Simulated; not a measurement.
# Ra2NCl (Ba2NCl-type): the equilibrium volume

Aim: the volume at which the pressure of Ra2NCl (Ba2NCl-type) vanishes. The start comes from a prototype table, not from a measured structure.

Program: an electronic-structure code. Level of theory: DFT PBE, scalar-relativistic, plane waves, PAW. These are calculated values, not measurements.

### 1 The system as given

Symmetry: R-3m, No. 166, trigonal system. The conventional cell has a = 4.587 Å, b = 4.587 Å, c = 25.469 Å, α = 90.00°, β = 90.00°, γ = 120.00°. Ra (site symmetry 3m) is surrounded by 3 N at 3.12 Å and 3 Cl at 3.71 Å. Cl (site symmetry -3m) is surrounded by 6 Ra at 3.71 Å. N (site symmetry -3m) is surrounded by 6 Ra at 3.12 Å.

As a file:

```
CELL_PARAMETERS angstrom
2.29349 1.32415 8.48953
-2.29349 1.32415 8.48953
0.00000 -2.64830 8.48953
ATOMIC_POSITIONS crystal
Ra 0.23146 0.23146 0.23146
Ra 0.76854 0.76854 0.76854
Cl 0.00000 0.00000 0.00000
N 0.50000 0.50000 0.50000
```

### 2 At the starting volume (PBE, 6×6×6 mesh)

The input, input.yaml:

```yaml
crystal:
  lattice:
    - [2.2934919199, 1.3241481774, 8.4895328036]
    - [-2.2934919199, 1.3241481774, 8.4895328036]
    - [0.0, -2.6482963547, 8.4895328036]
  atoms:
    - { symbol: Ra, position: [0.23145582, 0.23145582, 0.23145582] }
    - { symbol: Ra, position: [0.76854418, 0.76854418, 0.76854418] }
    - { symbol: Cl, position: [0.0, 0.0, 0.0] }
    - { symbol: "N", position: [0.5, 0.5, 0.5] }
basis:
  ecutwfc: 600
  ecutrho_ratio: 5
kpoints:
  mp_grid: { grid: [6, 6, 6] }
hamiltonian:
  xc: pbe
scf:
  occupations: { method: gaussian, width: 0.05 }
output:
  forces: true
  stress: true
  eigenvalues: true
```

Run with:

```bash
$ dft run input.yaml --threads 2 --pin off --max-ram 3072MiB --backend cpu --events-out ev --progress --plain --runs-dir out
```

Log (excerpt; [...] marks lines left out):

```text
Warning: RAYON_NUM_THREADS=2 ignored (pool sized by the plan → 2); use --threads N
[...]
Pseudopotentials: kind: paw
Pseudopotential: Ra, paw, valence charge 20, recommended cutoff 540 eV (normal), Ra.paw
Pseudopotential: Cl, paw, valence charge 7, recommended cutoff 420 eV (normal), Cl.paw
Pseudopotential: N, paw, valence charge 5, recommended cutoff 420 eV (normal), N.paw
Functional definition: PBE
[...]
Crystal: 4 atoms, lattice volume = 154.692 Å³
Basis set: ecut = 600 eV, 5121 PW (Γ), FFT grids on a1−a3, a2−a3, a3, exchange–correlation on 90×90×160 points (8 copies of the dense FFT grid, shifted against one another)
Bands: 32, of which v1, the nominal top of the filled ones, is band 26 counted from 1 (25 counted from 0)
[...]
SCF converged after 13 iterations
Free energy (F): -32183.842046 eV
[...]
E sigma→0 (E₀):  -32183.842046 eV
Entropy (-TS):   -0.000000 eV (-0.000 meV/atom)
Fermi energy:    7.186606 eV
[...]
--- Forces (eV/Å), atoms counted from 1 ---
  atom   1  Ra     0.00000000    -0.00000000    -0.54454954
  atom   2  Ra     0.00000000     0.00000000     0.54454954
  atom   3  Cl     0.00000000     0.00000000    -0.00000000
  atom   4  N     -0.00000000     0.00000000     0.00000000
[...]
--- Stress (GPa, compression-positive) ---
       -4.941138       0.000000       0.000000
        0.000000      -4.941138      -0.000000
        0.000000      -0.000000      -5.432129
  P = ⅓ Tr σ = -5.1048 GPa (-51.048 kbar)
--- Band table (eV; the first three rows and the last of 32) ---
[...]
```

It took 7.5 s on 2 threads of AMD EPYC 9R14 (Zen 4), shared host; peak memory 0.92 GiB.

Result: volume 38.673 Å³/atom, pressure -5.10 GPa, gap on the mesh 0.29 eV.

### 3 Shape and atoms relaxed at this volume (PBE, 6×6×6 mesh)

Changes to input.yaml since step 2:

```diff
@@ -23 +23,5 @@
   eigenvalues: true
+relax:
+  f_tol: 0.04
+  max_steps: 40
+  cell: { stress_tol: 0.4, fix: [volume] }
```

Run with:

```bash
$ dft run input.yaml --threads 2 --pin off --max-ram 3072MiB --backend cpu --events-out ev --progress --plain --runs-dir out
```

Log:

```text
Warning: RAYON_NUM_THREADS=2 ignored (pool sized by the plan → 2); use --threads N
basis.fft_grid_basis auto: the FFT boxes are laid along the combinations [[1, 0, -1], [0, 1, -1], [0, 0, 1]] of the cell's own vectors, 4.587, 4.587 and 8.893 Å long. The dense box has 45×45×80 points. Along the cell's own vectors, as sized, it would have 80×80×80, 3.16 times as many. Of the 12 symmetry operations that the crystal satisfies within crystal.symmetry.tolerance (time reversal apart; of a slab, those that keep its plane) the dense box along the cell's own vectors carries 12, and the one as laid loses 8 of those. basis.fft_grid_basis: typed keeps the cell's own vectors: state it where this run's energies or levels are differenced outside the engine with another run's, or held beside a run that keeps those vectors.
Engine: dft, x86_64-unknown-linux-gnu
[... 5 set-up lines as earlier in the session ...]
  parameter kappa = 0.804
  parameter beta = 0.06672455060314922
  exchange = pbe_x(kappa = kappa, mu = beta*pi^2/3)
  correlation = pbe_c(beta = beta)
Crystal: 4 atoms, lattice volume = 154.692 Å³
Basis set: ecut = 600 eV, 5121 PW (Γ), FFT grids on a1−a3, a2−a3, a3, exchange–correlation on 90×90×160 points (8 copies of the dense FFT grid, shifted against one another)
Bands: 32, of which v1, the nominal top of the filled ones, is band 26 counted from 1 (25 counted from 0)
Symmetry: 12 space group operations
Space group: R-3m (ITA 166), of the structure as read, at distance tolerance 5.4e-5 Å
k-points: 32 of 216
Non-local potential: Ra, projectors of the file, l = 0: 3, l = 1: 3, l = 2: 3, l = 3: 3
Non-local potential: Cl, projectors of the file, l = 0: 2, l = 1: 2, l = 2: 2
Non-local potential: N, projectors of the file, l = 0: 2, l = 1: 2, l = 2: 1
PAW form: soft (Blöchl's): semilocal exchange-correlation on the pseudo side does not see the compensation charge
PAW one-centre angular grid: Ra, 590 points (default); XC on 64 Gauss nodes
PAW one-centre angular grid: Cl, 110 points (default); XC on 64 Gauss nodes
PAW one-centre angular grid: N, 110 points (default); XC on 64 Gauss nodes
Initial density: superposition of atomic densities (chi_scale 0.1, normalization cell, long waves kept (reshape's long-wave potential 0.32 eV rms))
Initial wavefunctions: pseudopotential atomic-orbital guess
Functional: x = pbe(κ = 0.804, μ = 0.2195149727645171), c = pbe(β = 0.06672455060314922)
SCF iter   1: F=—  HF=-32189.927369 eV  |F-HF|=—  |Δ(HF+E_count)|=         —  Δρ=8.86e-2  dr2=6.11e1  ethr=3.10e-3  ⟨swp⟩=10.6  Hψ=5633  notcnv=0
preconditioner: auto → Kerker (q_TF=auto, 2.275 Å⁻¹)  [metal: Δε(μ)=0.031 eV  Ē_g=10.382 eV  σ=0.050 eV  W_gap=0.32  n_scr=30 (ndim 8)  ℏωp=15.8 eV  f_vac=0.005  D(μ)=11.46/eV (n_scr^D=134)]
SCF iter   2: F=—  HF=-32187.375367 eV  |F-HF|=—  |Δ(HF+E_count)|=    2.55e0  Δρ=4.77e-2  dr2=1.59e1  ethr=3.10e-3  ⟨swp⟩=3.0  Hψ=1671  notcnv=0  defer=34
preconditioner: auto → Resta (q_TF=auto, 2.275 Å⁻¹)  ε∞=3.3  [insulator: Δε(μ)=0.187 eV  Ē_g=10.383 eV  σ=0.050 eV  W_gap=0.58  n_scr=30 (ndim 8)  ℏωp=15.8 eV  f_vac=0.002  D(μ)=1.12/eV (n_scr^D=2)  ε∞_Penn≈3.3]
SCF iter   3: F=—  HF=-32185.964864 eV  |F-HF|=—  |Δ(HF+E_count)|=    1.41e0  Δρ=2.75e-2  dr2=7.15e0  ethr=3.10e-3  ⟨swp⟩=3.6  Hψ=1782  notcnv=0  defer=39
SCF iter   4: F=—  HF=-32185.115823 eV  |F-HF|=—  |Δ(HF+E_count)|=   8.49e-1  Δρ=2.02e-2  dr2=4.12e0  ethr=3.10e-3  ⟨swp⟩=3.0  Hψ=1548  notcnv=0  defer=51
SCF iter   5: F=—  HF=-32184.585094 eV  |F-HF|=—  |Δ(HF+E_count)|=   5.31e-1  Δρ=1.61e-2  dr2=2.42e0  ethr=3.10e-3  ⟨swp⟩=3.1  Hψ=1246  notcnv=0  defer=51
SCF iter   6: F=—  HF=-32184.170772 eV  |F-HF|=—  |Δ(HF+E_count)|=   4.14e-1  Δρ=1.11e-2  dr2=1.15e0  ethr=3.10e-3  ⟨swp⟩=3.2  Hψ=1541  notcnv=0  defer=49
SCF iter   7: F=—  HF=-32183.918830 eV  |F-HF|=—  |Δ(HF+E_count)|=   2.52e-1  Δρ=5.62e-3  dr2=2.85e-1  ethr=2.20e-3  ⟨swp⟩=4.0  Hψ=1482  notcnv=0  defer=49
SCF iter   8: F=—  HF=-32183.878279 eV  |F-HF|=—  |Δ(HF+E_count)|=   4.06e-2  Δρ=3.91e-3  dr2=1.20e-1  ethr=5.48e-4  ⟨swp⟩=3.7  Hψ=1621  notcnv=0  defer=48
SCF iter   9: F=—  HF=-32183.853729 eV  |F-HF|=—  |Δ(HF+E_count)|=   2.45e-2  Δρ=2.10e-3  dr2=3.67e-2  ethr=2.30e-4  ⟨swp⟩=3.9  Hψ=1498  notcnv=0  defer=49
SCF iter  10: F=—  HF=-32183.841782 eV  |F-HF|=—  |Δ(HF+E_count)|=   1.19e-2  Δρ=2.34e-4  dr2=1.87e-4  ethr=7.06e-5  ⟨swp⟩=3.9  Hψ=1800  notcnv=0  defer=51
SCF iter  11: F=—  HF=-32183.841912 eV  |F-HF|=—  |Δ(HF+E_count)|=   1.30e-4  Δρ=1.01e-4  dr2=3.38e-5  ethr=3.60e-7  ⟨swp⟩=2.6  Hψ=1457  notcnv=0  defer=51
SCF iter  12: F=—  HF=-32183.842046 eV  |F-HF|=—  |Δ(HF+E_count)|=   1.34e-4  Δρ=2.50e-5  dr2=1.60e-6  ethr=6.51e-8  ⟨swp⟩=2.0  Hψ=1397  notcnv=0  defer=51
SCF iter  13: F=-32183.842046 eV  HF=-32183.842046 eV  |F-HF|=4.13e-8  |Δ(HF+E_count)|=   3.47e-7  Δρ=5.92e-6  dr2=5.07e-8  ethr=1.92e-10  ⟨swp⟩=14.0  Hψ=7485  notcnv=0
SCF 1 converged in 13 iterations: F = -32183.842046 eV  dr2 = 5.07e-8
relax step   1: F+E_penalty+E_count = -32183.84204609 eV  Δ(F+E_penalty+E_count) = +0.000e0 eV  max|allowed force component| = 5.445e-1 eV/Å  Δτ_max = 0.0000 Å  P = -5.105 GPa  Ω = 154.692 Å³  fix = [volume]  reactions: volume -5.105 GPa  (13 SCF iters, dr2 threshold 1.00e-7 eV, accepted)
[... 14 lines left out ...]
relax step   2: F+E_penalty+E_count = -32183.79372620 eV  Δ(F+E_penalty+E_count) = +4.832e-2 eV  max|allowed force component| = 7.037e-1 eV/Å  Δτ_max = 0.1950 Å  P = -4.078 GPa  Ω = 154.692 Å³  energy of the carried Pulay correction = -1.260e-18 eV  fix = [volume]  (8 SCF iters, dr2 threshold 4.00e-7 eV, rejected (line search))
[... 14 lines left out ...]
relax step   3: F+E_penalty+E_count = -32183.88867420 eV  Δ(F+E_penalty+E_count) = -4.663e-2 eV  max|allowed force component| = 5.435e-3 eV/Å  Δτ_max = 0.0867 Å  P = -4.696 GPa  Ω = 154.692 Å³  energy of the carried Pulay correction = -1.260e-18 eV  fix = [volume]  reactions: volume -4.696 GPa  (10 SCF iters, accepted)
[... 8 lines left out ...]
relax step   4: F+E_penalty+E_count = -32183.88867477 eV  Δ(F+E_penalty+E_count) = -5.658e-7 eV  max|allowed force component| = 5.379e-3 eV/Å  Δτ_max = 0.0000 Å  P = -4.695 GPa  Ω = 154.692 Å³  fix = [volume]  reactions: volume -4.695 GPa  stress off target by 3.59e-1 GPa on what of the cell is left free  SCF on the basis re-selected at this cell (its energy is not comparable with the rows above)  (3 SCF iters)
basis re-selected at this cell: Δ(F+E_penalty+E_count) = -5.658e-7 eV, ΔP = +0.000 GPa vs the last step (what re-selecting the basis moved, of the pressure what is left beyond the Pulay correction that the steps carried, after the strain that the cell walked since its last selection, with what the two solves' SCF thresholds leave and, on support functions, any second-order correction that the steps lacked; it is no measure of the basis error at this ecutwfc). This SCF's stress stands 3.59e-1 GPa from its target on what of the cell is left free (relax.cell.stress_tol is 4.00e-1 GPa) and its largest allowed force component is 5.38e-3 eV/Å (relax.f_tol is 4.00e-2 eV/Å): within both
SCF converged after 3 iterations
Free energy (F): -32183.888675 eV
Harris-Foulkes:  -32183.888675 eV  (|F-HF|=3.14e-9)
Internal energy: -32183.888675 eV  (E = F + TS)
E sigma→0 (E₀):  -32183.888675 eV
Fermi energy:    7.140977 eV
--- Per-component energies (eV) ---
  E_band       = -1242.398300
  E_kinetic    = 930.543965
  E_local      = -7350.856860  (includes V_loc(G=0)·N_el)
  E_nonlocal   = 1044.020234
  E_hartree    = 2788.488235
  E_xc         = -1361.805612
  E_vxc        = -584.854243  (∫ρ·V_xc dr)
  E_paw        = -23641.857529  (= ΣΔE_a)
  E_vpaw       = -858.228728  (= ΣTr[D̂ρ^β])
  E_aug_tail   = 0.000468  (compensation charges beyond the density's cutoff)
  E_ewald      = -4592.421576
  E_smearing   = -0.000000  (= −TS)
  E_closure    = -0.000000  (closes the sum)
  Σ components = -32183.888675   (vs F -32183.888675, Δ=0.00e0)
--- Forces (eV/Å), atoms counted from 1 ---
  atom   1  Ra    -0.00000000     0.00000000     0.00537867
  atom   2  Ra     0.00000000    -0.00000000    -0.00537867
  atom   3  Cl    -0.00000000     0.00000000     0.00000000
  atom   4  N     -0.00000000     0.00000000     0.00000000
  max |Σ_I F_I| component: 1.16e-18 eV/Å
--- Stress (GPa, compression-positive) ---
       -4.875178       0.000000      -0.000000
        0.000000      -4.875178       0.000000
       -0.000000       0.000000      -4.335976
  P = ⅓ Tr σ = -4.6954 GPa (-46.954 kbar)
--- Band table (eV; the first three rows and the last of 32) ---
  k-point 0: bands = ["-56.7094", "-56.7093", "-56.7039", "-56.7039", "-56.7036", "-56.7036", "-56.6927", "-56.6927", "-56.6927", "-56.6927", "-22.6926", "-22.6349", "-8.2775", "-5.2579", "-4.2513", "-4.2513", "-4.1798", "-4.1271", "-4.1271", "-3.1752", "3.0857", "3.7015", "3.7015", "5.8796", "6.4495", "6.4495", "7.3152", "9.9457", "9.9839", "10.2187", "10.2187", "11.5378"]
[... 3 lines left out ...]
--- Relaxed structure (3 steps of the walk, 2 accepted, 1 SCFs on fresh bases) ---
  F+E_penalty+E_count = -32183.88867477 eV   max|allowed force component| = 5.379e-3 eV/Å   (the final SCF, on the basis selected at the relaxed cell)
  cell:  # Å, volume = 154.6924 Å³
    - [2.2964930631933504, 1.325880888243412, 8.46735842246263]
    - [-2.2964930631933504, 1.325880888243412, 8.46735842246263]
    - [-2.2763588372711445e-35, -2.6517617764369557, 8.467358422470438]
  atoms:
    - { symbol: Ra, position: [0.22805346446155222, 0.22805346446155222, 0.2280534644615522] }
    - { symbol: Ra, position: [0.7719465355384477, 0.7719465355384477, 0.7719465355384478] }
    - { symbol: Cl, position: [-1.5886728129305433e-30, -1.5886640656704897e-30, 3.1773293166195815e-30] }
    - { symbol: N, position: [0.49999999999999994, 0.49999999999999994, 0.49999999999999994] }
```

Wall time 24 s (2 threads of AMD EPYC 9R14 (Zen 4), shared host); peak memory 0.94 GiB.

Step by step:

| step | energy from step 1 (meV/atom) | largest force component (eV/Å) | pressure (GPa) | volume (Å³/atom) |
| --- | --- | --- | --- | --- |
| 1 | 0.0 | 0.545 | -5.10 | 38.673 |
| 2 | 12.1 | 0.704 | -4.08 | 38.673 |
| 3 | -11.7 | 0.005 | -4.70 | 38.673 |
| 4 | -11.7 | 0.005 | -4.70 | 38.673 |

Step 1 is the start. Step 2 was tried and not accepted. Step 4 repeats the geometry before it on a plane-wave basis chosen anew for the final cell, which leaves the energy as it was.

This gives: volume 38.673 Å³/atom, pressure -4.70 GPa, mesh gap 0.36 eV.

[end of part 1 of 4]
